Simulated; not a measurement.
# HfBi3: from a guess to a relaxed structure

Where does this trial cell of HfBi3 go when cell and atoms are let free?

Method: DFT PBE, scalar-relativistic, plane waves, PAW.

**1. The system as given**

It takes space group P-3m1 (No. 164, trigonal). Conventional cell: a = 3.750 Å, b = 3.750 Å, c = 10.474 Å, α = 90.00°, β = 90.00°, γ = 120.00°. Around Hf (site symmetry -3m) lie 6 Bi at 3.37 Å and 6 Hf at 3.75 Å. Bi (site symmetry 3m) has 3 Hf at 3.37 Å and 9 Bi at 3.42 to 3.75 Å as nearest neighbours. Bi (site symmetry -3m) is surrounded by 12 Bi at 3.42 to 3.75 Å.

Structure file:

```
CELL_PARAMETERS angstrom
3.75029 0.00000 0.00000
-1.87515 3.24785 0.00000
0.00000 0.00000 10.47358
ATOMIC_POSITIONS crystal
Hf 0.00000 0.00000 0.50000
Bi 0.66667 0.33333 0.74674
Bi 0.00000 0.00000 0.00000
Bi 0.33333 0.66667 0.25326
```

Recipe of the guess: close-packed layers stacked ABCB|A (P-3m1, No. 164). Its size is a rough estimate.

**2. A first look at the guess**

Input file input.yaml:

```yaml
crystal:
  lattice:
    - [3.750293, 0.0, 0.0]
    - [-1.8751465, 3.24784901, 0.0]
    - [0.0, 0.0, 10.47357673]
  atoms:
    - { symbol: Hf, position: [0.0, 0.0, 0.5] }
    - { symbol: Bi, position: [0.66666667, 0.33333333, 0.74673666] }
    - { symbol: Bi, position: [0.0, 0.0, 0.0] }
    - { symbol: Bi, position: [0.33333333, 0.66666667, 0.25326334] }
basis:
  ecutwfc: 420
kpoints:
  mp_grid: { grid: [6, 6, 2] }
hamiltonian:
  xc: pbe
scf:
  occupations: { method: gaussian, width: 0.1 }
  lower_state_search: "off"
output:
  forces: true
  stress: true
  eigenvalues: true
```

Run with:

```sh
dft run input.yaml --threads 1 --pin off --max-ram 2560MiB --backend cpu --events-out ev --progress --plain --runs-dir out
```

Standard output, shortened:

```text
[...]
SCF converged after 8 iterations
Free energy (F): -52909.775757 eV
[...]
E sigma→0 (E₀):  -52909.762992 eV
Entropy (-TS):   -0.025530 eV (-6.383 meV/atom)
Fermi energy:    11.799478 eV
[...]
--- Forces (eV/Å), atoms counted from 1 ---
  atom   1  Hf     0.00000000     0.00000000     0.00000000
  atom   2  Bi    -0.00000000     0.00000000    -1.04837643
  atom   3  Bi     0.00000000     0.00000000     0.00000000
  atom   4  Bi     0.00000000     0.00000000     1.04837643
[...]
--- Stress (GPa, compression-positive) ---
       -6.095138      -0.000000      -0.000000
        0.000000      -6.095138      -0.000000
       -0.000000       0.000000      -4.494334
  P = ⅓ Tr σ = -5.5615 GPa (-55.615 kbar)
--- Band table (eV; the first three rows and the last of 14) ---
[...]
```

Run time: 5.2 s. Hardware: 1 thread of Intel Xeon at 2.70GHz, shared host; peak memory 0.43 GiB.

From the probe: pressure -5.6 GPa, largest force 1.05 eV/Å, gap on this mesh none (metal). A cheap, loose relaxation comes first.

**3. A loose first relaxation**

Changes to input.yaml since step 2:

```diff
@@ -23 +23,6 @@
   eigenvalues: true
+relax:
+  adjacent_minimum: "off"
+  f_tol: 0.04
+  max_steps: 70
+  cell: { stress_tol: 0.4 }
```

Run with:

```sh
dft run input.yaml --threads 1 --pin off --max-ram 2560MiB --backend cpu --events-out ev --progress --plain --runs-dir out
```

Standard output:

```text
Warning: RAYON_NUM_THREADS=1 ignored (pool sized by the plan → 1); use --threads N
Engine: dft, x86_64-unknown-linux-gnu
Pseudopotentials: kind: paw
Pseudopotential: Hf, paw, valence charge 26, recommended cutoff 420 eV (normal), Hf.paw
Pseudopotential: Bi, paw, valence charge 15, recommended cutoff 420 eV (normal), Bi.paw
Functional definition: PBE
  parameter kappa = 0.804
  parameter beta = 0.06672455060314922
  exchange = pbe_x(kappa = kappa, mu = beta*pi^2/3)
  correlation = pbe_c(beta = beta)
Crystal: 4 atoms, lattice volume = 127.572 Å³
Basis set: ecut = 420 eV, 2519 PW (Γ), exchange–correlation on 54×54×144 points (8 copies of the dense FFT grid, shifted against one another)
Bands: 43, of which v1, the nominal top of the filled ones, is band 36 counted from 1 (35 counted from 0)
Symmetry: 12 space group operations
Space group: P-3m1 (ITA 164), of the structure as read, at distance tolerance 5.0e-5 Å
k-points: 14 of 72
Non-local potential: Hf, projectors of the file, l = 0: 3, l = 1: 2, l = 2: 2, l = 3: 3
Non-local potential: Bi, projectors of the file, l = 0: 2, l = 1: 2, l = 2: 2, l = 3: 2
PAW form: soft (Blöchl's): semilocal exchange-correlation on the pseudo side does not see the compensation charge
PAW one-centre angular grid: Hf, 590 points (default); XC on 64 Gauss nodes
PAW one-centre angular grid: Bi, 590 points (default); XC on 64 Gauss nodes
Initial density: superposition of atomic densities (neutral atoms: chi_scale 0, normalization atom), corrected by the library's trained network
Initial wavefunctions: pseudopotential atomic-orbital guess
Functional: x = pbe(κ = 0.804, μ = 0.2195149727645171), c = pbe(β = 0.06672455060314922)
SCF iter   1: F=—  HF=-52909.780044 eV  |F-HF|=—  |Δ(HF+E_count)|=         —  Δρ=3.23e-3  dr2=9.18e-2  ethr=1.77e-3  ⟨swp⟩=6.1  Hψ=2139  notcnv=0
preconditioner: auto → Kerker (q_TF=auto, 2.474 Å⁻¹)  [metal: Δε(μ)=0.081 eV  Ē_g=17.232 eV  σ=0.100 eV  W_gap=0.43  n_scr=38 (ndim 8)  ℏωp=26.1 eV  f_vac=0.000  D(μ)=5.29/eV (n_scr^D=50)]
SCF iter   2: F=—  HF=-52909.776294 eV  |F-HF|=—  |Δ(HF+E_count)|=   3.75e-3  Δρ=1.44e-3  dr2=8.04e-3  ethr=1.29e-4  ⟨swp⟩=1.0  Hψ=714  notcnv=0
SCF iter   3: F=—  HF=-52909.775856 eV  |F-HF|=—  |Δ(HF+E_count)|=   4.37e-4  Δρ=5.86e-4  dr2=9.42e-4  ethr=1.13e-5  ⟨swp⟩=2.0  Hψ=733  notcnv=0
SCF iter   4: F=—  HF=-52909.775748 eV  |F-HF|=—  |Δ(HF+E_count)|=   1.09e-4  Δρ=3.20e-4  dr2=1.55e-4  ethr=1.33e-6  ⟨swp⟩=2.1  Hψ=1073  notcnv=0  defer=1
SCF iter   5: F=—  HF=-52909.775748 eV  |F-HF|=—  |Δ(HF+E_count)|=   7.16e-7  Δρ=7.84e-5  dr2=1.00e-5  ethr=2.18e-7  ⟨swp⟩=2.0  Hψ=806  notcnv=0  defer=1
SCF iter   6: F=—  HF=-52909.775757 eV  |F-HF|=—  |Δ(HF+E_count)|=   8.25e-6  Δρ=2.31e-5  dr2=1.16e-6  ethr=1.42e-8  ⟨swp⟩=2.0  Hψ=1065  notcnv=0  defer=1
SCF iter   7: F=—  HF=-52909.775757 eV  |F-HF|=—  |Δ(HF+E_count)|=   6.68e-8  Δρ=7.99e-6  dr2=2.35e-7  ethr=1.63e-9  ⟨swp⟩=2.0  Hψ=1068  notcnv=0  defer=1
SCF iter   8: F=-52909.775757 eV  HF=-52909.775757 eV  |F-HF|=5.81e-8  |Δ(HF+E_count)|=   8.09e-9  Δρ=3.14e-6  dr2=7.13e-8  ethr=1.41e-10  ⟨swp⟩=9.1  Hψ=2122  notcnv=0
SCF 1 converged in 8 iterations: F = -52909.775757 eV  dr2 = 7.13e-8
relax step   1: F+E_penalty+E_count = -52909.77575674 eV  Δ(F+E_penalty+E_count) = +0.000e0 eV  max|allowed force component| = 1.048e0 eV/Å  Δτ_max = 0.0000 Å  P = -5.562 GPa  Ω = 127.572 Å³  (8 SCF iters, dr2 threshold 1.00e-7 eV, accepted)
Crystal: 4 atoms, lattice volume = 116.477 Å³
Basis set: ecut = 420 eV, 2255 PW (Γ), exchange–correlation on 54×54×144 points (8 copies of the dense FFT grid, shifted against one another)
Initial density: handed on by an earlier stage of this run
Initial wavefunctions: those handed on with the density
SCF iter   1: F=—  HF=-52910.646881 eV  |F-HF|=—  |Δ(HF+E_count)|=         —  Δρ=1.93e-2  dr2=5.01e0  ethr=3.10e-3  ⟨swp⟩=7.1  Hψ=2220  notcnv=0
preconditioner: auto → Kerker (q_TF=auto, 2.512 Å⁻¹)  [metal: Δε(μ)=0.073 eV  Ē_g=17.396 eV  σ=0.100 eV  W_gap=0.39  n_scr=38 (ndim 8)  ℏωp=27.3 eV  f_vac=0.000  D(μ)=4.80/eV (n_scr^D=50)]
SCF iter   2: F=—  HF=-52910.390981 eV  |F-HF|=—  |Δ(HF+E_count)|=   2.56e-1  Δρ=6.57e-3  dr2=5.93e-1  ethr=3.10e-3  ⟨swp⟩=2.1  Hψ=748  notcnv=0  defer=15
SCF iter   3: F=—  HF=-52910.358291 eV  |F-HF|=—  |Δ(HF+E_count)|=   3.27e-2  Δρ=2.74e-3  dr2=6.97e-2  ethr=8.35e-4  ⟨swp⟩=2.1  Hψ=759  notcnv=0  defer=25
SCF iter   4: F=—  HF=-52910.345335 eV  |F-HF|=—  |Δ(HF+E_count)|=   1.30e-2  Δρ=1.50e-3  dr2=1.02e-2  ethr=9.82e-5  ⟨swp⟩=2.0  Hψ=759  notcnv=0  defer=25
SCF iter   5: F=—  HF=-52910.344610 eV  |F-HF|=—  |Δ(HF+E_count)|=   7.26e-4  Δρ=6.08e-4  dr2=6.09e-4  ethr=1.44e-5  ⟨swp⟩=2.1  Hψ=1032  notcnv=0  defer=25
SCF iter   6: F=—  HF=-52910.344414 eV  |F-HF|=—  |Δ(HF+E_count)|=   1.95e-4  Δρ=1.67e-4  dr2=1.68e-4  ethr=8.58e-7  ⟨swp⟩=2.0  Hψ=1073  notcnv=0  defer=25
SCF iter   7: F=—  HF=-52910.344465 eV  |F-HF|=—  |Δ(HF+E_count)|=   5.06e-5  Δρ=6.64e-5  dr2=3.54e-5  ethr=2.37e-7  ⟨swp⟩=1.8  Hψ=613  notcnv=0  defer=25
SCF iter   8: F=—  HF=-52910.344461 eV  |F-HF|=—  |Δ(HF+E_count)|=   3.64e-6  Δρ=2.38e-5  dr2=1.04e-6  ethr=4.99e-8  ⟨swp⟩=2.0  Hψ=775  notcnv=0  defer=25
SCF iter   9: F=-52910.344461 eV  HF=-52910.344461 eV  |F-HF|=1.97e-7  |Δ(HF+E_count)|=   2.90e-7  Δρ=1.05e-5  dr2=1.76e-7  ethr=5.63e-10  ⟨swp⟩=10.9  Hψ=2869  notcnv=0
SCF 2 converged in 9 iterations: F = -52910.344461 eV  dr2 = 1.76e-7
relax step   2: F+E_penalty+E_count = -52910.34446085 eV  Δ(F+E_penalty+E_count) = -5.687e-1 eV  max|allowed force component| = 3.228e-1 eV/Å  Δτ_max = 0.1950 Å  P = -0.853 GPa  Ω = 116.477 Å³  energy of the carried Pulay correction = +2.178e-3 eV  (9 SCF iters, dr2 threshold 4.00e-7 eV, accepted)
Crystal: 4 atoms, lattice volume = 114.247 Å³
Basis set: ecut = 420 eV, 2225 PW (Γ), exchange–correlation on 54×54×144 points (8 copies of the dense FFT grid, shifted against one another)
iter 1 solved again at ethr=3.64e-4 eV; its pass at ethr=3.10e-3 eV (dr2=2.58e-1 eV) is discarded
SCF iter   1: F=—  HF=-52910.504778 eV  |F-HF|=—  |Δ(HF+E_count)|=         —  Δρ=9.38e-3  dr2=2.60e-1  ethr=3.64e-4  ⟨swp⟩=1.4  Hψ=3467  notcnv=0
preconditioner: auto → Kerker (q_TF=auto, 2.520 Å⁻¹)  [metal: Δε(μ)=0.110 eV  Ē_g=17.580 eV  σ=0.100 eV  W_gap=0.44  n_scr=38 (ndim 8)  ℏωp=27.6 eV  f_vac=0.000  D(μ)=4.87/eV (n_scr^D=50)]
SCF iter   2: F=—  HF=-52910.461280 eV  |F-HF|=—  |Δ(HF+E_count)|=   4.35e-2  Δρ=4.97e-3  dr2=7.36e-2  ethr=3.64e-4  ⟨swp⟩=2.0  Hψ=749  notcnv=0
SCF iter   3: F=—  HF=-52910.446630 eV  |F-HF|=—  |Δ(HF+E_count)|=   1.47e-2  Δρ=1.22e-3  dr2=4.17e-3  ethr=1.04e-4  ⟨swp⟩=2.0  Hψ=1043  notcnv=0
SCF iter   4: F=—  HF=-52910.443955 eV  |F-HF|=—  |Δ(HF+E_count)|=   2.67e-3  Δρ=6.84e-4  dr2=6.74e-4  ethr=5.87e-6  ⟨swp⟩=3.0  Hψ=1158  notcnv=0
SCF iter   5: F=—  HF=-52910.443971 eV  |F-HF|=—  |Δ(HF+E_count)|=   1.57e-5  Δρ=2.04e-4  dr2=5.71e-5  ethr=9.49e-7  ⟨swp⟩=2.4  Hψ=996  notcnv=0
SCF iter   6: F=—  HF=-52910.443898 eV  |F-HF|=—  |Δ(HF+E_count)|=   7.34e-5  Δρ=6.60e-5  dr2=7.34e-6  ethr=8.04e-8  ⟨swp⟩=2.1  Hψ=1093  notcnv=0
SCF iter   7: F=—  HF=-52910.443899 eV  |F-HF|=—  |Δ(HF+E_count)|=   1.39e-6  Δρ=1.79e-5  dr2=5.29e-7  ethr=1.03e-8  ⟨swp⟩=2.0  Hψ=1055  notcnv=0
SCF iter   8: F=-52910.443899 eV  HF=-52910.443899 eV  |F-HF|=2.09e-7  |Δ(HF+E_count)|=   8.95e-8  Δρ=4.94e-6  dr2=1.45e-7  ethr=5.63e-10  ⟨swp⟩=8.5  Hψ=3237  notcnv=0
SCF 3 converged in 8 iterations: F = -52910.443899 eV  dr2 = 1.45e-7
relax step   3: F+E_penalty+E_count = -52910.44389868 eV  Δ(F+E_penalty+E_count) = -9.944e-2 eV  max|allowed force component| = 5.597e-1 eV/Å  Δτ_max = 0.1617 Å  P = +1.633 GPa  Ω = 114.247 Å³  energy of the carried Pulay correction = +2.640e-3 eV  (8 SCF iters, dr2 threshold 4.00e-7 eV, accepted)
[... 12 lines left out ...]
relax step   4: F+E_penalty+E_count = -52910.50607791 eV  Δ(F+E_penalty+E_count) = -6.218e-2 eV  max|allowed force component| = 2.655e-1 eV/Å  Δτ_max = 0.0486 Å  P = +0.591 GPa  Ω = 114.673 Å³  energy of the carried Pulay correction = +2.551e-3 eV  (7 SCF iters, dr2 threshold 4.00e-7 eV, accepted)
[... 12 lines left out ...]
relax step   5: F+E_penalty+E_count = -52910.52283444 eV  Δ(F+E_penalty+E_count) = -1.676e-2 eV  max|allowed force component| = 1.343e-2 eV/Å  Δτ_max = 0.0530 Å  P = +0.580 GPa  Ω = 113.628 Å³  energy of the carried Pulay correction = +2.769e-3 eV  (7 SCF iters, dr2 threshold 4.00e-7 eV, accepted)
[... 11 lines left out ...]
relax step   6: F+E_penalty+E_count = -52910.52529038 eV  Δ(F+E_penalty+E_count) = -2.456e-3 eV  max|allowed force component| = 9.028e-3 eV/Å  Δτ_max = 0.0081 Å  P = +0.131 GPa  Ω = 114.542 Å³  energy of the carried Pulay correction = +2.578e-3 eV  (7 SCF iters, dr2 threshold 4.00e-7 eV, accepted)
Basis set: ecut = 420 eV, 2239 PW (Γ), exchange–correlation on 48×48×150 points (8 copies of the dense FFT grid, shifted against one another)
Initial wavefunctions: pseudopotential atomic-orbital guess (no wavefunctions were taken with the density)
iter 1 solved again at ethr=3.50e-8 eV; its pass at ethr=3.10e-3 eV (dr2=2.49e-5 eV) is discarded
SCF iter   1: F=—  HF=-52910.522682 eV  |F-HF|=—  |Δ(HF+E_count)|=         —  Δρ=3.26e-4  dr2=6.30e-6  ethr=3.50e-8  ⟨swp⟩=4.1  Hψ=4056  notcnv=0
preconditioner: auto → Resta (q_TF=auto, 2.519 Å⁻¹)  ε∞=3.4  [insulator: Δε(μ)=0.147 eV  Ē_g=17.599 eV  σ=0.100 eV  W_gap=0.63  n_scr=38 (ndim 8)  ℏωp=27.5 eV  f_vac=0.000  D(μ)=4.49/eV (n_scr^D=38)  ε∞_Penn≈3.4]
SCF iter   2: F=—  HF=-52910.523053 eV  |F-HF|=—  |Δ(HF+E_count)|=   3.71e-4  Δρ=1.67e-4  dr2=2.20e-6  ethr=8.87e-9  ⟨swp⟩=2.0  Hψ=1072  notcnv=0
SCF iter   3: F=—  HF=-52910.523161 eV  |F-HF|=—  |Δ(HF+E_count)|=   1.08e-4  Δρ=7.82e-5  dr2=3.97e-7  ethr=3.09e-9  ⟨swp⟩=2.0  Hψ=1047  notcnv=0
SCF iter   4: F=—  HF=-52910.523192 eV  |F-HF|=—  |Δ(HF+E_count)|=   3.04e-5  Δρ=3.42e-6  dr2=1.70e-8  ethr=5.60e-10  ⟨swp⟩=2.0  Hψ=827  notcnv=0
SCF iter   5: F=—  HF=-52910.523192 eV  |F-HF|=—  |Δ(HF+E_count)|=   1.72e-8  Δρ=1.36e-6  dr2=4.90e-9  ethr=2.39e-11  ⟨swp⟩=2.1  Hψ=1087  notcnv=0
SCF iter   6: F=-52910.523192 eV  HF=-52910.523192 eV  |F-HF|=1.46e-11  |Δ(HF+E_count)|=   1.54e-9  Δρ=4.58e-7  dr2=1.02e-10  ethr=3.61e-12  ⟨swp⟩=4.2  Hψ=1855  notcnv=0
SCF 7 converged in 6 iterations: F = -52910.523192 eV  dr2 = 1.02e-10
relax step   7: F+E_penalty+E_count = -52910.52319190 eV  Δ(F+E_penalty+E_count) = +2.098e-3 eV  max|allowed force component| = 9.058e-3 eV/Å  Δτ_max = 0.0000 Å  P = +0.123 GPa  Ω = 114.542 Å³  stress off target by 1.36e-1 GPa  SCF on the basis re-selected at this cell (its energy is not comparable with the rows above)  (6 SCF iters)
basis re-selected at this cell: Δ(F+E_penalty+E_count) = +2.098e-3 eV, ΔP = -0.008 GPa vs the last step (what re-selecting the basis moved, of the pressure what is left beyond the Pulay correction that the steps carried, after the strain that the cell walked since its last selection, with what the two solves' SCF thresholds leave and, on support functions, any second-order correction that the steps lacked; it is no measure of the basis error at this ecutwfc). The dense FFT grid was sized anew with the basis: this SCF ran on 24×24×75 points, the steps before it on 27×27×72, so part of this shift can come from that change (see relax.cell in the input reference). This SCF's stress stands 1.36e-1 GPa from its target on what of the cell is left free (relax.cell.stress_tol is 4.00e-1 GPa) and its largest allowed force component is 9.06e-3 eV/Å (relax.f_tol is 4.00e-2 eV/Å): within both
SCF converged after 6 iterations
Free energy (F): -52910.523192 eV
Harris-Foulkes:  -52910.523192 eV  (|F-HF|=1.46e-11)
Internal energy: -52910.500719 eV  (E = F + TS)
E sigma→0 (E₀):  -52910.511956 eV
Entropy (-TS):   -0.022473 eV (-5.618 meV/atom)
Fermi energy:    13.594955 eV
--- Per-component energies (eV) ---
  E_band       = -306.341662
  E_kinetic    = 1328.934838
  E_local      = -12357.677487  (includes V_loc(G=0)·N_el)
  E_nonlocal   = 434.325088
  E_hartree    = 5209.123348
  E_xc         = -753.007382
  E_vxc        = -697.974658  (∫ρ·V_xc dr)
  E_paw        = -38915.853033  (= ΣΔE_a)
  E_vpaw       = 567.805733  (= ΣTr[D̂ρ^β])
  E_aug_tail   = -0.001313  (compensation charges beyond the density's cutoff)
  E_ewald      = -7856.344778
  E_smearing   = -0.022473  (= −TS)
  E_closure    = -0.000000  (closes the sum)
  Σ components = -52910.523192   (vs F -52910.523192, Δ=0.00e0)
--- Forces (eV/Å), atoms counted from 1 ---
  atom   1  Hf     0.00000000     0.00000000     0.00000000
  atom   2  Bi    -0.00000000     0.00000000     0.00905793
  atom   3  Bi     0.00000000     0.00000000     0.00000000
  atom   4  Bi     0.00000000     0.00000000    -0.00905793
  max |Σ_I F_I| component: 4.63e-18 eV/Å
--- Stress (GPa, compression-positive) ---
        0.116197      -0.000000      -0.000000
       -0.000000       0.116197       0.000000
       -0.000000      -0.000000       0.135834
  P = ⅓ Tr σ = 0.1227 GPa (1.227 kbar)
--- Band table (eV; the first three rows and the last of 14) ---
  k-point 0: bands = ["-48.9149", "-17.6711", "-17.3778", "-17.3778", "-9.5229", "-9.4760", "-9.4760", "-9.4154", "-9.4154", "-9.3724", "-9.3724", "-9.3698", "-9.3698", "-9.2912", "-9.2887", "-9.2139", "-9.2139", "-9.2133", "-9.2133", "0.2594", "0.9879", "1.0954", "1.0974", "1.0974", "1.1055", "1.1055", "1.1302", "1.1583", "1.6318", "8.3082", "9.0282", "12.7337", "14.4022", "14.4067", "14.4067", "15.8774", "15.8774", "17.7392", "17.7392", "18.1852", "18.5919", "18.5919", "19.0760"]
  k-point 1: bands = ["-48.9149", "-17.6711", "-17.3778", "-17.3778", "-9.5229", "-9.4760", "-9.4760", "-9.4153", "-9.4153", "-9.3735", "-9.3735", "-9.3687", "-9.3687", "-9.2911", "-9.2888", "-9.2160", "-9.2160", "-9.2113", "-9.2113", "0.3858", "0.7043", "1.0951", "1.0974", "1.0974", "1.1055", "1.1055", "1.1201", "1.1583", "1.8436", "7.5627", "10.9991", "11.1283", "14.3075", "14.4054", "14.4054", "15.8743", "15.8743", "18.0217", "18.0217", "18.1154", "18.1154", "19.2895", "19.2895"]
  k-point 2: bands = ["-48.9120", "-17.6619", "-17.4407", "-17.3929", "-9.5108", "-9.4718", "-9.4381", "-9.4337", "-9.4178", "-9.3798", "-9.3781", "-9.3334", "-9.3329", "-9.2640", "-9.2614", "-9.2329", "-9.2307", "-9.2181", "-9.2172", "0.7032", "1.0958", "1.0991", "1.1000", "1.1028", "1.1046", "1.1225", "1.1514", "1.3992", "2.0432", "8.8797", "9.4004", "13.0025", "13.3807", "13.9857", "14.4146", "14.7591", "14.9941", "15.3610", "15.7852", "16.8386", "17.5294", "18.0760", "18.5634"]
  k-point 13: bands = ["-48.9021", "-17.6297", "-17.5512", "-17.5512", "-9.4669", "-9.4669", "-9.4326", "-9.4004", "-9.4004", "-9.3023", "-9.2954", "-9.2945", "-9.2945", "-9.2682", "-9.2637", "-9.2637", "-9.2518", "-9.1812", "-9.1812", "1.0912", "1.0912", "1.1013", "1.1013", "1.1070", "1.1269", "1.1481", "3.7230", "3.7230", "3.8645", "9.5417", "9.9539", "9.9539", "10.7407", "10.7407", "10.7500", "12.3702", "12.3702", "13.4708", "14.7332", "14.7332", "17.0351", "17.0351", "17.2122"]
--- Relaxed structure (6 steps of the walk, 6 accepted, 1 SCFs on fresh bases) ---
  F+E_penalty+E_count = -52910.52319190 eV   max|allowed force component| = 9.058e-3 eV/Å   (the final SCF, on the basis selected at the relaxed cell)
  cell:  # Å, volume = 114.5417 Å³
    - [3.464174993766522, 3.897834147200082e-33, -6.660601998258172e-18]
    - [-1.732087496883261, 3.000063547756607, 3.3303009991290766e-18]
    - [-1.8601300243161785e-17, 2.2572635631887433e-32, 11.021310242653335]
  atoms:
    - { symbol: Hf, position: [-7.703719777548943e-34, 4.373273910493185e-34, 0.5000000000000001] }
    - { symbol: Bi, position: [0.6666666666666667, 0.33333333333333337, 0.7216096355168741] }
    - { symbol: Bi, position: [-5.908257271862072e-34, 4.2744428616684715e-34, -6.625142568566669e-19] }
    - { symbol: Bi, position: [0.33333333333333337, 0.6666666666666667, 0.27839036448312626] }
```

Run time: 48 s. Hardware: 1 thread of Intel Xeon at 2.70GHz, shared host; peak memory 0.46 GiB.

Step by step:

```csv
step,E - E(step 1) (eV/cell),largest force component (eV/Å),pressure (GPa),volume (Å³)
1,0.0000,1.0484,-5.56,127.57
2,-0.5687,0.3228,-0.85,116.48
3,-0.6681,0.5597,1.63,114.25
4,-0.7303,0.2655,0.59,114.67
5,-0.7471,0.0134,0.58,113.63
6,-0.7495,0.0090,0.13,114.54
7,-0.7474,0.0091,0.12,114.54
```

Step 1 is the start. Step 7 repeats the geometry before it on a plane-wave basis chosen anew for that cell, so its energy need not be comparable with the rows above.

|  | before | after | change |
| --- | --- | --- | --- |
| a (Å) | 3.750 | 3.464 | -7.6 % |
| b (Å) | 3.750 | 3.464 | -7.6 % |
| c (Å) | 10.474 | 11.021 | +5.2 % |
| volume (Å³/atom) | 31.89 | 28.64 | -10.2 % |
| shortest distance (Å) | 3.371 | 3.157 | -6.4 % |
| space group (0.01 Å) | P-3m1 | P-3m1 | same |

Forces and stress were held to the start's 12 operations: a distortion of lower symmetry was not tested.

(Continued in part 2 of 3.)
